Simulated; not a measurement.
# YF5: from a guess to a relaxed structure, part 2 of 2

Aim: relax a trial structure of YF5 and see where it ends.

DFT PBE, scalar-relativistic, plane waves, PAW. The steps go on from the part before.

### Step 5. Another rough relaxation

The end of the coarse run is made exact in the group found at a tolerance of 0.06 Å and reduced to its primitive cell.

input.yaml

```yaml
crystal:
  lattice:
    - [0.0, 3.1664085251, 3.1664085251]
    - [3.1664085251, 0.0, 3.1664085251]
    - [3.1664085251, 3.1664085251, 0.0]
  atoms:
    - { symbol: "Y", position: [0.0, 0.0, 0.0] }
    - { symbol: F, position: [0.25, 0.25, 0.25] }
    - { symbol: F, position: [0.626115733, 0.626115733, 0.626115733], spin: 0.55 }
    - { symbol: F, position: [0.121652801, 0.626115733, 0.626115733], spin: 0.55 }
    - { symbol: F, position: [0.626115733, 0.626115733, 0.121652801], spin: 0.55 }
    - { symbol: F, position: [0.626115733, 0.121652801, 0.626115733], spin: 0.55 }
basis:
  ecutwfc: 420
kpoints:
  mp_grid: { grid: [6, 6, 6] }
hamiltonian:
  xc: pbe
scf:
  occupations: { method: gaussian, width: 0.1 }
  lower_state_search: "off"
output:
  forces: true
  stress: true
  eigenvalues: true
  populations: true
magnetization:
  spin_polarized: true
relax:
  adjacent_minimum: "off"
  f_tol: 0.04
  max_steps: 70
  cell: { stress_tol: 0.4 }
```

Launch:

```bash
dft run input.yaml --threads 1 --pin off --max-ram 2560MiB --backend cpu --events-out ev --progress --plain --runs-dir out
```

The program printed, shortened:

```text
[...]
relax step   2: F+E_penalty+E_count = -7889.59273553 eV  Δ(F+E_penalty+E_count) = -7.276e-12 eV  max|allowed force component| = 4.171e-3 eV/Å  Δτ_max = 0.0000 Å  P = -0.072 GPa  Ω = 63.494 Å³  stress off target by 7.17e-2 GPa  SCF on the basis re-selected at this cell (its energy is not [...]
SCF converged after 3 iterations
Magnetization: 2.0000 μB (24.0000 up, 22.0000 down)
Absolute magnetization: 2.1055 μB (∫|ρ↑−ρ↓|, with the PAW one-centre terms)
Spin contamination: 0.0049 ħ² per cell (⟨S²⟩ above its minimum at these occupations)
Per-site moments (μB) at R_I (Å): [(-0.012673789892852411, 1.0821296208851068), (0.04604336405178953, 1.0838871812530158), (0.4967925473185368, 0.9153391620978917), (0.49679254731853756, 0.9153391620978917), (0.49679254731853767, 0.9153391620978917), (0.4967925473185375, 0.9153391620978917)]
[...]
  F+E_penalty+E_count = -7889.59273553 eV   max|allowed force component| = 4.171e-3 eV/Å   (the final SCF, on the basis selected at the relaxed cell)
  cell:  # Å, volume = 63.4937 Å³
    - [0.0, 3.1664085251, 3.1664085251]
    - [3.1664085251, 0.0, 3.1664085251]
    - [3.1664085251, 3.1664085251, 0.0]
  atoms:
    - { symbol: Y, position: [0.0, 0.0, 0.0] }
    - { symbol: F, position: [0.25, 0.25, 0.25] }
    - { symbol: F, position: [0.626115733, 0.626115733, 0.626115733] }
    - { symbol: F, position: [0.12165280099999998, 0.626115733, 0.626115733] }
    - { symbol: F, position: [0.626115733, 0.626115733, 0.12165280099999998] }
    - { symbol: F, position: [0.626115733, 0.12165280099999998, 0.626115733] }
--- Löwdin populations: 6 sites ---
  site symbol       q [e]    m [muB]
     0      Y      9.4273    -0.0469
     1      F      7.5198     0.0489
     2      F      7.2394     0.5020
     3      F      7.2394     0.5020
     4      F      7.2394     0.5020
     5      F      7.2394     0.5020
  spilling = 0.002070 (of n_electrons = 46.000000)
```

Wall time 29 s (1 thread of Intel Xeon at 2.50GHz (Skylake/Cascade Lake), shared host); peak memory 0.39 GiB.

Per atom:

| atom | moment in the atom's sphere (μB) | Löwdin electrons |
| --- | --- | --- |
| Y1 | -0.01 | 9.43 |
| F2 | 0.05 | 7.52 |
| F3 | 0.50 | 7.24 |
| F4 | 0.50 | 7.24 |
| F5 | 0.50 | 7.24 |
| F6 | 0.50 | 7.24 |

### Step 6. Relaxation on the finer mesh

The end of the coarse run is made exact in the group found at a tolerance of 0.06 Å and reduced to its primitive cell.

input.yaml

```yaml
crystal:
  lattice:
    - [0.0, 3.1664085251, 3.1664085251]
    - [3.1664085251, 0.0, 3.1664085251]
    - [3.1664085251, 3.1664085251, 0.0]
  atoms:
    - { symbol: "Y", position: [0.0, 0.0, 0.0] }
    - { symbol: F, position: [0.75, 0.75, 0.75] }
    - { symbol: F, position: [0.373884267, 0.878347199, 0.373884267], spin: 0.55 }
    - { symbol: F, position: [0.373884267, 0.373884267, 0.878347199], spin: 0.55 }
    - { symbol: F, position: [0.373884267, 0.373884267, 0.373884267], spin: 0.55 }
    - { symbol: F, position: [0.878347199, 0.373884267, 0.373884267], spin: 0.55 }
basis:
  ecutwfc: 420
kpoints:
  mp_grid: { grid: [10, 10, 10] }
hamiltonian:
  xc: pbe
scf:
  occupations: { method: gaussian, width: 0.1 }
output:
  forces: true
  stress: true
  eigenvalues: true
  populations: true
magnetization:
  spin_polarized: true
relax:
  adjacent_minimum: "off"
  f_tol: 0.01
  max_steps: 80
  cell: { stress_tol: 0.05 }
```

Launch:

```bash
dft run input.yaml --threads 1 --pin off --max-ram 2560MiB --backend cpu --events-out ev --progress --plain --runs-dir out
```

The program printed, shortened:

```text
Warning: RAYON_NUM_THREADS=1 ignored (pool sized by the plan → 1); use --threads N
[...]
Pseudopotentials: kind: paw
Pseudopotential: Y, paw, valence charge 11, recommended cutoff 420 eV (normal), Y.paw
Pseudopotential: F, paw, valence charge 7, recommended cutoff 420 eV (normal), F.paw
Functional definition: PBE
[...]
Crystal: 6 atoms, lattice volume = 63.494 Å³
Basis set: ecut = 420 eV, 1243 PW (Γ), exchange–correlation on 60×60×60 points (8 copies of the dense FFT grid, shifted against one another)
Bands: 31, of which v1, the nominal top of the filled ones, is band 23 counted from 1 (22 counted from 0)
Symmetry: 24 space group operations
Space group: F-43m (ITA 216), of the structure as read, at distance tolerance 4.0e-5 Å
Magnetic group: BNS 216.74 (UNI 1576), of the structure as read, at distance tolerance 4.0e-5 Å
k-points: 47 of 1000 (time reversal used)
[...]
    - [1.4609387000567822e-34, 3.16579329950486, 3.16579329950486]
    - [3.16579329950486, -7.965499560800058e-34, 3.16579329950486]
    - [3.16579329950486, 3.16579329950486, -1.0955049870725517e-33]
  atoms:
    - { symbol: Y, position: [-1.4266981080340029e-21, 4.2800943241020236e-21, -2.853396216068035e-21] }
    - { symbol: F, position: [0.7500000000000001, 0.7500000000000001, 0.7500000000000001] }
    - { symbol: F, position: [0.37390758007003616, 0.8782772597898916, 0.3739075800700361] }
    - { symbol: F, position: [0.37390758007003616, 0.37390758007003616, 0.8782772597898916] }
    - { symbol: F, position: [0.37390758007003616, 0.37390758007003616, 0.37390758007003616] }
    - { symbol: F, position: [0.8782772597898916, 0.37390758007003616, 0.3739075800700361] }
--- Löwdin populations: 6 sites ---
  site symbol       q [e]    m [muB]
     0      Y      9.4279    -0.0471
     1      F      7.5192     0.0498
     2      F      7.2394     0.5018
     3      F      7.2394     0.5018
     4      F      7.2394     0.5018
     5      F      7.2394     0.5018
  spilling = 0.002070 (of n_electrons = 46.000000)
```

It took 1.9 min on 1 thread of Intel Xeon at 2.50GHz (Skylake/Cascade Lake), shared host; peak memory 0.5 GiB.

Relaxation path:

| step | E - E(step 1) (eV/cell) | largest force component (eV/Å) | pressure (GPa) | volume (Å³) |
| --- | --- | --- | --- | --- |
| 1 | 0.0000 | 0.0032 | -0.06 | 63.49 |
| 2 | -0.0002 | 0.0001 | 0.01 | 63.46 |
| 3 | 0.0000 | 0.0001 | 0.00 | 63.46 |

Step 1 is the start. Step 3 repeats the geometry before it on a plane-wave basis chosen anew for that cell, so its energy need not be comparable with the rows above.

Lengths and angles in the start's conventional setting:

|  | before | after | change |
| --- | --- | --- | --- |
| a (Å) | 6.333 | 6.332 | 0.0 % |
| b (Å) | 6.333 | 6.332 | 0.0 % |
| c (Å) | 6.333 | 6.332 | 0.0 % |
| volume (Å³/atom) | 10.58 | 10.58 | -0.1 % |
| shortest distance (Å) | 2.219 | 2.219 | 0.0 % |
| space group (0.01 Å) | F-43m | F-43m | same |

Forces and stress were held to the start's 24 operations: a distortion of lower symmetry was not tested.

Site by site:

| atom | moment in the atom's sphere (μB) | Löwdin electrons |
| --- | --- | --- |
| Y1 | -0.01 | 9.43 |
| F2 | 0.05 | 7.52 |
| F3 | 0.50 | 7.24 |
| F4 | 0.50 | 7.24 |
| F5 | 0.50 | 7.24 |
| F6 | 0.50 | 7.24 |

### Step 7. Changed: ecutrho_ratio 12

input.yaml

```yaml
crystal:
  lattice:
    - [0.0, 3.1657932995, 3.1657932995]
    - [3.1657932995, 0.0, 3.1657932995]
    - [3.1657932995, 3.1657932995, 0.0]
  atoms:
    - { symbol: "Y", position: [0.0, 0.0, 0.0] }
    - { symbol: F, position: [0.75, 0.75, 0.75] }
    - { symbol: F, position: [0.3739075801, 0.8782772598, 0.3739075801], spin: 0.55 }
    - { symbol: F, position: [0.3739075801, 0.3739075801, 0.8782772598], spin: 0.55 }
    - { symbol: F, position: [0.3739075801, 0.3739075801, 0.3739075801], spin: 0.55 }
    - { symbol: F, position: [0.8782772598, 0.3739075801, 0.3739075801], spin: 0.55 }
basis:
  ecutwfc: 420
  ecutrho_ratio: 12
kpoints:
  mp_grid: { grid: [10, 10, 10] }
hamiltonian:
  xc: pbe
scf:
  occupations: { method: gaussian, width: 0.1 }
output:
  forces: true
  eigenvalues: true
  stress: true
magnetization:
  spin_polarized: true
```

Launch:

```bash
dft run input.yaml --threads 1 --pin off --max-ram 2560MiB --backend cpu --events-out ev --progress --plain --runs-dir out
```

The program printed:

```text
Warning: RAYON_NUM_THREADS=1 ignored (pool sized by the plan → 1); use --threads N
Engine: dft, x86_64-unknown-linux-gnu
Pseudopotentials: kind: paw
Pseudopotential: Y, paw, valence charge 11, recommended cutoff 420 eV (normal), Y.paw
Pseudopotential: F, paw, valence charge 7, recommended cutoff 420 eV (normal), F.paw
Functional definition: PBE
  parameter kappa = 0.804
  parameter beta = 0.06672455060314922
  exchange = pbe_x(kappa = kappa, mu = beta*pi^2/3)
  correlation = pbe_c(beta = beta)
Crystal: 6 atoms, lattice volume = 63.457 Å³
Basis set: ecut = 420 eV, 1243 PW (Γ), exchange–correlation on 108×108×108 points (8 copies of the dense FFT grid, shifted against one another)
Bands: 31, of which v1, the nominal top of the filled ones, is band 23 counted from 1 (22 counted from 0)
Symmetry: 24 space group operations
Space group: F-43m (ITA 216), of the structure as read, at distance tolerance 4.0e-5 Å
Magnetic group: BNS 216.74 (UNI 1576), of the structure as read, at distance tolerance 4.0e-5 Å
k-points: 47 of 1000 (time reversal used)
Non-local potential: Y, projectors of the file, l = 0: 3, l = 1: 2, l = 2: 2, l = 3: 1
Non-local potential: F, projectors of the file, l = 0: 2, l = 1: 2, l = 2: 1
PAW form: soft (Blöchl's): semilocal exchange-correlation on the pseudo side does not see the compensation charge
PAW one-centre angular grid: Y, 590 points (default); XC on 64 Gauss nodes
PAW one-centre angular grid: F, 110 points (default); XC on 64 Gauss nodes
Initial density: superposition of atomic densities (chi_scale 0.1, normalization cell, long waves kept (reshape's long-wave potential 0.00 eV rms))
Starting moments: Σ|m| = 2.2 μB on 4 of 6 sites
Initial wavefunctions: pseudopotential atomic-orbital guess
Functional: x = pbe(κ = 0.804, μ = 0.2195149727645171), c = pbe(β = 0.06672455060314922)
SCF iter   1: F=—  HF=-7891.544895 eV  |F-HF|=—  |Δ(HF+E_count)|=         —  Δρ=7.53e-2 (↑4.49e-2 ↓7.53e-2)  dr2=7.80e0  dr2_m=6.97e-1  M=2.000 μB ∫|m|=2.187 μB  β_m=0.30  ethr=3.10e-3  ⟨swp⟩=6.1  Hψ=11348  notcnv=0
Mixer restart at iter 1: flushing history
preconditioner: auto → Kerker (q_TF=auto, 2.586 Å⁻¹)  [metal: Δε(μ)=0.019 eV  Ē_g=14.888 eV  σ=0.100 eV  W_gap=0.10  n_scr=14 (ndim 8)  ℏωp=30.9 eV  f_vac=0.000  D(μ)=1.08/eV (n_scr^D=8)]
spin=Collinear: Kerker preconditioning applied to the charge; magnetization (m = ρ↑ − ρ↓) channel mixes plain (no charge-response kernel on spin).
SCF iter   2: F=—  HF=-7889.863681 eV  |F-HF|=—  |Δ(HF+E_count)|=    1.68e0  Δρ=4.94e-2 (↑2.47e-2 ↓4.94e-2)  dr2=3.14e0  dr2_m=3.72e-1  M=2.000 μB ∫|m|=2.151 μB  β_m=0.52  ethr=3.10e-3  ⟨swp⟩=2.7  Hψ=5791  notcnv=0  defer=151
SCF iter   3: F=—  HF=-7889.497629 eV  |F-HF|=—  |Δ(HF+E_count)|=   3.66e-1  Δρ=1.41e-2 (↑1.01e-2 ↓1.41e-2)  dr2=3.60e-1  dr2_m=2.21e-2  M=2.000 μB ∫|m|=2.118 μB  β_m=0.71  ethr=3.10e-3  ⟨swp⟩=3.0  Hψ=6033  notcnv=0  defer=151
SCF iter   4: F=—  HF=-7889.589933 eV  |F-HF|=—  |Δ(HF+E_count)|=   9.23e-2  Δρ=4.44e-3 (↑2.98e-3 ↓4.44e-3)  dr2=1.72e-2  dr2_m=3.28e-3  M=2.000 μB ∫|m|=2.108 μB  β_m=0.85  ethr=7.84e-4  ⟨swp⟩=2.2  Hψ=6401  notcnv=0  defer=144
SCF iter   5: F=—  HF=-7889.593321 eV  |F-HF|=—  |Δ(HF+E_count)|=   3.39e-3  Δρ=1.48e-3 (↑1.28e-3 ↓1.48e-3)  dr2=4.06e-3  dr2_m=2.30e-5  M=2.000 μB ∫|m|=2.107 μB  β_m=0.78  ethr=3.73e-5  ⟨swp⟩=2.4  Hψ=4636  notcnv=0  defer=144
SCF iter   6: F=—  HF=-7889.592769 eV  |F-HF|=—  |Δ(HF+E_count)|=   5.51e-4  Δρ=1.16e-3 (↑5.49e-4 ↓1.16e-3)  dr2=1.15e-3  dr2_m=8.76e-5  M=2.000 μB ∫|m|=2.106 μB  β_m=0.69  ethr=8.82e-6  ⟨swp⟩=2.0  Hψ=4308  notcnv=0  defer=144
SCF iter   7: F=—  HF=-7889.592672 eV  |F-HF|=—  |Δ(HF+E_count)|=   9.70e-5  Δρ=3.30e-4 (↑1.88e-4 ↓3.30e-4)  dr2=1.24e-4  dr2_m=8.38e-6  M=2.000 μB ∫|m|=2.106 μB  β_m=0.84  ethr=2.49e-6  ⟨swp⟩=2.0  Hψ=3807  notcnv=0  defer=144
SCF iter   8: F=—  HF=-7889.592682 eV  |F-HF|=—  |Δ(HF+E_count)|=   9.98e-6  Δρ=6.70e-5 (↑4.52e-5 ↓6.70e-5)  dr2=8.61e-6  dr2_m=2.54e-7  M=2.000 μB ∫|m|=2.106 μB  β_m=0.92  ethr=2.69e-7  ⟨swp⟩=2.3  Hψ=4529  notcnv=0  defer=144
SCF iter   9: F=—  HF=-7889.592683 eV  |F-HF|=—  |Δ(HF+E_count)|=   2.76e-7  Δρ=7.96e-6 (↑7.96e-6 ↓7.77e-6)  dr2=2.70e-7  dr2_m=9.93e-10  M=2.000 μB ∫|m|=2.106 μB  β_m=0.96  ethr=1.87e-8  ⟨swp⟩=2.1  Hψ=4261  notcnv=0  defer=144
SCF iter  10: F=-7889.592683 eV  HF=-7889.592683 eV  |F-HF|=3.85e-9  |Δ(HF+E_count)|=   1.56e-8  Δρ=1.83e-6 (↑1.83e-6 ↓1.77e-6)  dr2=1.34e-8  dr2_m=1.56e-10  M=2.000 μB ∫|m|=2.106 μB  ethr=2.17e-10  ⟨swp⟩=8.8  Hψ=13976  notcnv=0
SCF 1 converged in 10 iterations: F = -7889.592683 eV  dr2 = 1.34e-8
SCF converged after 10 iterations
Magnetization: 2.0000 μB (24.0000 up, 22.0000 down)
Absolute magnetization: 2.1061 μB (∫|ρ↑−ρ↓|, with the PAW one-centre terms)
Spin contamination: 0.0049 ħ² per cell (⟨S²⟩ above its minimum at these occupations)
Per-site moments (μB) at R_I (Å): [(-0.01272496979631137, 1.0819372520099844), (0.04688725189424337, 1.0836577548106885), (0.49664914088055445, 0.9153335328870126), (0.4966491408805548, 0.9153335328870126), (0.4966491408805541, 0.9153335328870126), (0.49664914088055473, 0.9153335328870126)]
Free energy (F): -7889.592683 eV
Harris-Foulkes:  -7889.592683 eV  (|F-HF|=3.85e-9)
Internal energy: -7889.586918 eV  (E = F + TS)
E sigma→0 (E₀):  -7889.589800 eV
Entropy (-TS):   -0.005765 eV (-0.961 meV/atom)
Fermi energy:    6.156319 eV
--- Per-component energies (eV) ---
  E_band       = -207.977490
  E_kinetic    = 1322.654540
  E_local      = -2823.620296  (includes V_loc(G=0)·N_el)
  E_nonlocal   = 417.471597
  E_hartree    = 980.269019
  E_xc         = -568.850614
  E_vxc        = -705.845762  (∫ρ·V_xc dr)
  E_paw        = -3824.506538  (= ΣΔE_a)
  E_vpaw       = -379.175165  (= ΣTr[D̂ρ^β])
  E_aug_tail   = -0.000055  (compensation charges beyond the density's cutoff)
  E_ewald      = -3393.004570
  E_smearing   = -0.005765  (= −TS)
  E_closure    = 0.000000  (closes the sum)
  Σ components = -7889.592683   (vs F -7889.592683, Δ=0.00e0)
--- Forces (eV/Å), atoms counted from 1 ---
  atom   1  Y      0.00000000    -0.00000000     0.00000000
  atom   2  F     -0.00000000     0.00000000    -0.00000000
  atom   3  F     -0.00011501     0.00011501    -0.00011501
  atom   4  F     -0.00011501    -0.00011501     0.00011501
  atom   5  F      0.00011501     0.00011501     0.00011501
  atom   6  F      0.00011501    -0.00011501    -0.00011501
  max |Σ_I F_I| component: 2.28e-17 eV/Å
--- Stress (GPa, compression-positive) ---
        0.001574      -0.000000       0.000000
       -0.000000       0.001574      -0.000000
        0.000000      -0.000000       0.001574
  P = ⅓ Tr σ = 0.0016 GPa (0.016 kbar)
--- Band table (eV; the first three rows and the last of 94) ---
  k-point 0 ↑: bands = ["-35.2917", "-17.1544", "-15.2449", "-15.2449", "-15.2449", "-14.9400", "-14.9400", "-14.9400", "-13.3382", "-0.6210", "1.1042", "1.1042", "1.1042", "1.9922", "1.9922", "4.7577", "4.7577", "4.7577", "4.8988", "4.8988", "4.8988", "5.5058", "5.5058", "5.5058", "12.8402", "12.8402", "12.8402", "13.1611", "13.1611", "13.6529", "22.2023"]
  k-point 1 ↑: bands = ["-35.2912", "-17.1458", "-15.3174", "-15.2488", "-15.2488", "-14.9388", "-14.9388", "-14.8871", "-13.3391", "-0.5386", "1.1409", "1.1409", "1.1572", "2.0368", "2.0368", "4.6877", "4.7265", "4.7265", "4.8546", "4.8546", "4.9001", "5.3763", "5.4991", "5.4991", "12.7771", "12.7771", "12.7899", "13.1825", "13.1825", "13.8763", "21.8589"]
  k-point 2 ↑: bands = ["-35.2899", "-17.1205", "-15.4612", "-15.2584", "-15.2584", "-14.9361", "-14.9361", "-14.8006", "-13.3373", "-0.3190", "1.2474", "1.2474", "1.3044", "2.1611", "2.1611", "4.4504", "4.4815", "4.4815", "4.8838", "4.8838", "4.9037", "5.1151", "5.4837", "5.4837", "12.6105", "12.6707", "12.6707", "13.1794", "13.1794", "14.4935", "21.0709"]
  k-point 46 ↓: bands = ["-35.2957", "-16.0739", "-15.6310", "-15.4348", "-14.7008", "-14.3941", "-14.1715", "-13.9471", "-13.2230", "1.9264", "2.1801", "2.5685", "2.7866", "3.4690", "3.4924", "3.6119", "3.7816", "4.5528", "4.8054", "5.3530", "5.6604", "5.6742", "6.2364", "6.2479", "12.2532", "12.3422", "12.4773", "12.6151", "12.8308", "17.4606", "20.2886"]
```

It took 39 s on 1 thread of Intel Xeon at 2.50GHz (Skylake/Cascade Lake), shared host; peak memory 0.63 GiB.

| run | ending | energy change | pressure (GPa) | gap (eV) | abs. moment (μB) | force (eV/Å) | cycles | time |
| --- | --- | --- | --- | --- | --- | --- | --- | --- |
| step 6 | converged | 0 | 0.0 | 0.00 | 2.11 | 0.00 | - | 1.9 min |
| variant | converged | 0.0 meV/atom | 0.0 | 0.00 | 2.11 | 0.00 | 10 | 39 s |

Changing the numerical grids leaves the energy as it was (0.0 meV/atom).

### Step 8. What came out

What follows sums up all 2 parts. Changes of volume or cell count from the first structure of part 1.

```
                                                              quantity                                                                      value
                                symmetry at the end (tolerance 0.05 Å)                                                space group F-43m (No. 216)
                                                     conventional cell  a = 6.332 Å, b = 6.332 Å, c = 6.332 Å, α = 90.00°, β = 90.00°, γ = 90.00°
                                                                volume                                                              10.58 Å³/atom
energy over the elements (uncorrected; H, N, O, F and Cl as molecules)                                                              -2.16 eV/atom
                                                       gap on the mesh                                                               none (metal)
                                                          total moment                                                               2.00 μB/cell
```

What this shows: The space group F-43m (No. 216) is kept, and the volume per atom shrinks by 20.3 % from the first guess. It lies below the elements, which doesn't yet make it stable: competing phases were not computed in this session. No finished test with a distortion of lower symmetry is shown, so the end may be a saddle point. Other magnetic orders were not searched.
